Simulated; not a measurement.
# H14C32 in a box: levels of theory, part 2 of 2

The task, for H14C32 in a box: compare levels of theory; the runs are relaxing the atoms and single point.

DFT PBE+D3(BJ), scalar-relativistic, plane waves, PAW, and further levels as typed in the inputs. The steps go on from the part before.

**3. Single point: PBE**

It takes the final geometry of step 2.

The input, input.yaml:

```yaml
crystal:
  lattice:
    - [21.7278218945, 0.0, 0.0]
    - [0.0, 19.7808449866, 0.0]
    - [0.0, 0.0, 11.0]
  atoms:
    - { symbol: C, position: [0.4999997073, 0.5361810084, 0.5] }
    - { symbol: C, position: [0.4434482441, 0.5720292629, 0.5] }
    - { symbol: C, position: [0.3866897081, 0.5360414593, 0.5] }
    - { symbol: C, position: [0.3866898399, 0.4639569929, 0.5] }
    - { symbol: C, position: [0.4434485365, 0.427969466, 0.5] }
    - { symbol: C, position: [0.4999998602, 0.463818, 0.5] }
    - { symbol: C, position: [0.6133096836, 0.5360420435, 0.5] }
    - { symbol: C, position: [0.5565509806, 0.5720295546, 0.5] }
    - { symbol: C, position: [0.5565513157, 0.4279697587, 0.5] }
    - { symbol: C, position: [0.6133098521, 0.4639575886, 0.5] }
    - { symbol: C, position: [0.5563845377, 0.6444650221, 0.5] }
    - { symbol: C, position: [0.499999374, 0.6789136675, 0.5] }
    - { symbol: C, position: [0.4436143731, 0.6444647209, 0.5] }
    - { symbol: C, position: [0.3857305816, 0.6789698827, 0.5] }
    - { symbol: C, position: [0.3312968317, 0.6441945403, 0.5] }
    - { symbol: C, position: [0.329873752, 0.5719665918, 0.5] }
    - { symbol: C, position: [0.2742000717, 0.5349125897, 0.5] }
    - { symbol: C, position: [0.2742002008, 0.4650852411, 0.5] }
    - { symbol: C, position: [0.3298740354, 0.4280315311, 0.5] }
    - { symbol: C, position: [0.3312974056, 0.3558035773, 0.5] }
    - { symbol: C, position: [0.3857313059, 0.3210284995, 0.5] }
    - { symbol: C, position: [0.4436149914, 0.3555339849, 0.5] }
    - { symbol: C, position: [0.5000001795, 0.3210853127, 0.5] }
    - { symbol: C, position: [0.5563852459, 0.3555342708, 0.5] }
    - { symbol: C, position: [0.6687020713, 0.6441954278, 0.5] }
    - { symbol: C, position: [0.6142681788, 0.6789704761, 0.5] }
    - { symbol: C, position: [0.6701254632, 0.5719674903, 0.5] }
    - { symbol: C, position: [0.7257993088, 0.534913783, 0.5] }
    - { symbol: C, position: [0.6701257977, 0.4280324121, 0.5] }
    - { symbol: C, position: [0.7257994778, 0.4650864335, 0.5] }
    - { symbol: C, position: [0.614269047, 0.3210291094, 0.5] }
    - { symbol: C, position: [0.6687027759, 0.3558044687, 0.5] }
    - { symbol: H, position: [0.4999992451, 0.7341227851, 0.5] }
    - { symbol: H, position: [0.3858543232, 0.7341302422, 0.5] }
    - { symbol: H, position: [0.2876213162, 0.6714331777, 0.5] }
    - { symbol: H, position: [0.2307490773, 0.5625723675, 0.5] }
    - { symbol: H, position: [0.2307493207, 0.4374252351, 0.5] }
    - { symbol: H, position: [0.2876220132, 0.3285647123, 0.5] }
    - { symbol: H, position: [0.3858552776, 0.2658681245, 0.5] }
    - { symbol: H, position: [0.5000002965, 0.2658761776, 0.5] }
    - { symbol: H, position: [0.7123774641, 0.671434295, 0.5] }
    - { symbol: H, position: [0.6141441947, 0.7341308337, 0.5] }
    - { symbol: H, position: [0.7692501885, 0.5625737803, 0.5] }
    - { symbol: H, position: [0.7692504868, 0.4374266747, 0.5] }
    - { symbol: H, position: [0.6141453486, 0.2658687377, 0.5] }
    - { symbol: H, position: [0.7123782768, 0.3285658253, 0.5] }
scf:
  occupations: { method: fixed }
output:
  forces: true
hamiltonian:
  xc: pbe
kpoints:
  mp_grid: { grid: [1, 1, 1] }
```

Launch:

```
$ dft run input.yaml --threads 8 --pin off --max-ram 14336MiB --backend cpu --events-out ev --progress --plain --runs-dir out
```

The program printed, cut to the lines that bear on the results:

```text
[...]
SCF converged after 9 iterations
Free energy (F): -8252.407248 eV
[...]
E sigma→0 (E₀):  -8252.407248 eV
Fermi energy:    -4.087361 eV
[...]
--- Forces (eV/Å), atoms counted from 1 ---
  atom   1  C     -0.00000000    -0.00380099     0.00000000
  atom   2  C      0.00283183     0.00481949     0.00000000
  atom   3  C     -0.00457955     0.00052602     0.00000000
  atom   4  C     -0.00457955    -0.00052602     0.00000000
  atom   5  C      0.00283183    -0.00481949     0.00000000
  atom   6  C      0.00000000     0.00380099     0.00000000
  atom   7  C      0.00457955     0.00052602     0.00000000
  atom   8  C     -0.00283183     0.00481949     0.00000000
[...]
```

Run time: 5.1 s. Hardware: 8 threads of Arm Neoverse V2, shared host; peak memory 2.5 GiB.

**4. Single point: LDA**

It takes the final geometry of step 2.

Edit input.yaml of step 3 so:

```diff
@@ -57,3 +57,3 @@
 hamiltonian:
-  xc: pbe
+  xc: lda
 kpoints:
```

Launch:

```
$ dft run input.yaml --threads 8 --pin off --max-ram 14336MiB --backend cpu --events-out ev --progress --plain --runs-dir out
```

The program printed, cut to the lines that bear on the results:

```text
Warning: the atoms were moved onto the symmetric positions of the space group found under crystal.symmetry.tolerance 1.0e-5 (fractional; no operation is sought that the atoms, as they stand in a round, miss by more than twice it, and no atom is moved by as much as it), and the run uses [...]
Warning: RAYON_NUM_THREADS=8 ignored (pool sized by the plan → 8); use --threads N
[...]
[... 3 set-up lines as earlier in the session ...]
Functional definition: SPW92
[...]
Crystal: 46 atoms, lattice volume = 4727.741 Å³
Basis set: ecut = 420 eV, 92491 PW (Γ)
Bands: 117, of which v1, the nominal top of the filled ones, is band 71 counted from 1 (70 counted from 0)
Symmetry: 8 space group operations
Space group: Pmmm (ITA 47), of the structure as read, at distance tolerance 1.7e-4 Å
k-points: 1
[...]
SCF iter   1: F=—  HF=-7990.811358 eV  |F-HF|=—  |Δ(HF+E_count)|=         —  Δρ=2.40e-3  dr2=3.97e-1  ethr=1.77e-3  ⟨swp⟩=5.0  Hψ=433  notcnv=0  defer=44
[...]
SCF iter   9: F=-7990.730786 eV  HF=-7990.730786 eV  |F-HF|=2.51e-8  |Δ(HF+E_count)|=   7.43e-7  Δρ=1.03e-6  dr2=4.07e-8  ethr=7.04e-11  ⟨swp⟩=5.0  Hψ=352  notcnv=0
[...]
SCF converged after 9 iterations
Free energy (F): -7990.730786 eV
[...]
E sigma→0 (E₀):  -7990.730786 eV
Fermi energy:    -4.311744 eV
[...]
--- Forces (eV/Å), atoms counted from 1 ---
  atom   1  C      0.00000000    -0.00631951     0.00000000
  atom   2  C      0.00259263    -0.00304584     0.00000000
  atom   3  C      0.00358613    -0.00275462     0.00000000
  atom   4  C      0.00358613     0.00275462     0.00000000
  atom   5  C      0.00259263     0.00304584     0.00000000
  atom   6  C      0.00000000     0.00631951     0.00000000
  atom   7  C     -0.00358613    -0.00275462     0.00000000
  atom   8  C     -0.00259263    -0.00304584     0.00000000
[...]
```

Run time: 4.3 s. Hardware: 8 threads of Arm Neoverse V2, shared host; peak memory 2.1 GiB.

**5. Single point: PBE+D4**

It takes the final geometry of step 2.

Edit input.yaml of step 4 so:

```diff
@@ -57,3 +57,4 @@
 hamiltonian:
-  xc: lda
+  xc: pbe
+  dispersion: d4
 kpoints:
```

Launch:

```
$ dft run input.yaml --threads 8 --pin off --max-ram 14336MiB --backend cpu --events-out ev --progress --plain --runs-dir out
```

The program printed, cut to the lines that bear on the results:

```text
[...]
SCF converged after 9 iterations
Free energy (F): -8254.948693 eV
[...]
E sigma→0 (E₀):  -8254.948693 eV
Fermi energy:    -4.087361 eV
[...]
--- Forces (eV/Å), atoms counted from 1 ---
  atom   1  C      0.00000000    -0.01021182     0.00000000
  atom   2  C      0.00800637    -0.01237249     0.00000000
  atom   3  C      0.01250647    -0.00828163     0.00000000
  atom   4  C      0.01250647     0.00828163     0.00000000
  atom   5  C      0.00800637     0.01237249     0.00000000
  atom   6  C     -0.00000000     0.01021182     0.00000000
  atom   7  C     -0.01250647    -0.00828163     0.00000000
  atom   8  C     -0.00800637    -0.01237249     0.00000000
[...]
```

It took 5.2 s on 8 threads of Arm Neoverse V2, shared host; peak memory 2.5 GiB.

**6. Single point: r2SCAN**

It takes the final geometry of step 2.

Edit input.yaml of step 5 so:

```diff
@@ -57,4 +57,3 @@
 hamiltonian:
-  xc: pbe
-  dispersion: d4
+  xc: r2scan
 kpoints:
```

Launch:

```
$ dft run input.yaml --threads 8 --pin off --max-ram 14336MiB --backend cpu --events-out ev --progress --plain --runs-dir out
```

The program printed, cut to the lines that bear on the results:

```text
Warning: the atoms were moved onto the symmetric positions of the space group found under crystal.symmetry.tolerance 1.0e-5 (fractional; no operation is sought that the atoms, as they stand in a round, miss by more than twice it, and no atom is moved by as much as it), and the run uses [...]
Warning: RAYON_NUM_THREADS=8 ignored (pool sized by the plan → 8); use --threads N
[...]
[... 1 set-up line as earlier in the session ...]
Pseudopotential: C, paw, valence charge 4, recommended cutoff 500 eV (meta_gga), C.paw
Pseudopotential: H, paw, valence charge 1, recommended cutoff 500 eV (meta_gga), H.paw
Functional definition: r2SCAN
[...]
Crystal: 46 atoms, lattice volume = 4727.741 Å³
Basis set: ecut = 500 eV, 119943 PW (Γ), exchange–correlation on 640×600×324 points (64 copies of the dense FFT grid, shifted against one another)
Bands: 117, of which v1, the nominal top of the filled ones, is band 71 counted from 1 (70 counted from 0)
[... 2 set-up lines as earlier in the session ...]
k-points: 1
[...]
SCF iter   1: F=—  HF=-8275.449500 eV  |F-HF|=—  |Δ(HF+E_count)|=         —  Δρ=2.14e-3  dr2=2.45e-1  dr2_τ=6.52e0  ethr=1.77e-3  ⟨swp⟩=6.0  Hψ=447  notcnv=0  defer=44
[...]
SCF iter  10: F=-8275.683572 eV  HF=-8275.683571 eV  |F-HF|=9.61e-8  |Δ(HF+E_count)|=   1.87e-7  Δρ=7.95e-7  dr2=3.54e-8  dr2_τ=5.35e-9  ethr=7.04e-11  ⟨swp⟩=5.0  Hψ=351  notcnv=0
[...]
SCF converged after 10 iterations
Free energy (F): -8275.683572 eV
[...]
E sigma→0 (E₀):  -8275.683572 eV
Fermi energy:    -4.155392 eV
[...]
--- Forces (eV/Å), atoms counted from 1 ---
  atom   1  C      0.00000000     0.02222805     0.00000000
  atom   2  C      0.01427910    -0.00786523     0.00000000
  atom   3  C     -0.01303161     0.00516554     0.00000000
  atom   4  C     -0.01303161    -0.00516554     0.00000000
  atom   5  C      0.01427910     0.00786523     0.00000000
  atom   6  C     -0.00000000    -0.02222805     0.00000000
  atom   7  C      0.01303161     0.00516554     0.00000000
  atom   8  C     -0.01427910    -0.00786523     0.00000000
[...]
```

It took 20 s on 8 threads of Arm Neoverse V2, shared host; peak memory 9.8 GiB.

**7. Single point: r2SCAN+rVV10**

It takes the final geometry of step 2.

Edit input.yaml of step 6 so:

```diff
@@ -58,2 +58,3 @@
   xc: r2scan
+  dispersion: rvv10
 kpoints:
```

Launch:

```
$ dft run input.yaml --threads 8 --pin off --max-ram 14336MiB --backend cpu --events-out ev --progress --plain --runs-dir out
```

The program printed, cut to the lines that bear on the results:

```text
[...]
SCF converged after 10 iterations
Free energy (F): -8267.867818 eV
[...]
E sigma→0 (E₀):  -8267.867818 eV
Fermi energy:    -4.138162 eV
[...]
--- Forces (eV/Å), atoms counted from 1 ---
  atom   1  C      0.00000000     0.01983965     0.00000000
  atom   2  C      0.01454832    -0.00969588     0.00000000
  atom   3  C     -0.01018172     0.00368215     0.00000000
  atom   4  C     -0.01018172    -0.00368215     0.00000000
  atom   5  C      0.01454832     0.00969588     0.00000000
  atom   6  C      0.00000000    -0.01983965     0.00000000
  atom   7  C      0.01018172     0.00368215     0.00000000
  atom   8  C     -0.01454832    -0.00969588     0.00000000
[...]
```

It took 60 s on 8 threads of Arm Neoverse V2, shared host; peak memory 13 GiB.

**8. Single point: custom functional+rVV10**

It takes the final geometry of step 2.

Edit input.yaml of step 7 so:

```diff
@@ -57,3 +57,3 @@
 hamiltonian:
-  xc: r2scan
+  xc: { exchange: rpw86, correlation: pbe }
   dispersion: rvv10
```

Launch:

```
$ dft run input.yaml --threads 8 --pin off --max-ram 14336MiB --backend cpu --events-out ev --progress --plain --runs-dir out
```

The program printed, cut to the lines that bear on the results:

```text
Warning: the atoms were moved onto the symmetric positions of the space group found under crystal.symmetry.tolerance 1.0e-5 (fractional; no operation is sought that the atoms, as they stand in a round, miss by more than twice it, and no atom is moved by as much as it), and the run uses [...]
Warning: RAYON_NUM_THREADS=8 ignored (pool sized by the plan → 8); use --threads N
[...]
[... 3 set-up lines as earlier in the session ...]
Functional definition: unnamed
[...]
Crystal: 46 atoms, lattice volume = 4727.741 Å³
Basis set: ecut = 420 eV, 92491 PW (Γ), exchange–correlation on 360×300×180 points (8 copies of the dense FFT grid, shifted against one another)
Bands: 117, of which v1, the nominal top of the filled ones, is band 71 counted from 1 (70 counted from 0)
[... 2 set-up lines as earlier in the session ...]
k-points: 1
[...]
rVV10 density: all electrons in the spheres
[...]
SCF iter   1: F=—  HF=-8352.053837 eV  |F-HF|=—  |Δ(HF+E_count)|=         —  Δρ=2.54e-3  dr2=3.87e-1  ethr=1.77e-3  ⟨swp⟩=4.0  Hψ=386  notcnv=0  defer=44
[...]
SCF iter   9: F=-8352.008917 eV  HF=-8352.008917 eV  |F-HF|=2.60e-8  |Δ(HF+E_count)|=   1.60e-6  Δρ=1.52e-6  dr2=6.35e-8  ethr=7.04e-11  ⟨swp⟩=5.0  Hψ=350  notcnv=0
[...]
SCF converged after 9 iterations
Free energy (F): -8352.008917 eV
[...]
E sigma→0 (E₀):  -8352.008917 eV
Fermi energy:    -4.108137 eV
[...]
--- Forces (eV/Å), atoms counted from 1 ---
  atom   1  C      0.00000000     0.00041700     0.00000000
  atom   2  C      0.00567948    -0.00340143     0.00000000
  atom   3  C     -0.00115738     0.00009806     0.00000000
  atom   4  C     -0.00115738    -0.00009806     0.00000000
  atom   5  C      0.00567948     0.00340143     0.00000000
  atom   6  C      0.00000000    -0.00041700     0.00000000
  atom   7  C      0.00115738     0.00009806     0.00000000
  atom   8  C     -0.00567948    -0.00340143     0.00000000
[...]
```

Wall time 18 s (8 threads of Arm Neoverse V2, shared host); peak memory 4.3 GiB.

**9. Results**

This closing draws on all 2 parts.

| step | level | energy (eV) | gap on the mesh (eV) | time |
| --- | --- | --- | --- | --- |
| 2 | PBE+D3(BJ) | -8254.707 | 1.93 | 30 s |
| 3 | PBE | -8252.407 | n/a | 5.1 s |
| 4 | LDA | -7990.731 | n/a | 4.3 s |
| 5 | PBE+D4 | -8254.949 | n/a | 5.2 s |
| 6 | r2SCAN | -8275.684 | n/a | 20 s |
| 7 | r2SCAN+rVV10 | -8267.868 | n/a | 60 s |
| 8 | custom functional+rVV10 | -8352.009 | n/a | 18 s |

Totals of different systems or levels have different zeros; only balanced differences at one level mean anything.

**Reading.** The rows set the runs side by side; convergence of the settings was not tested in this session.
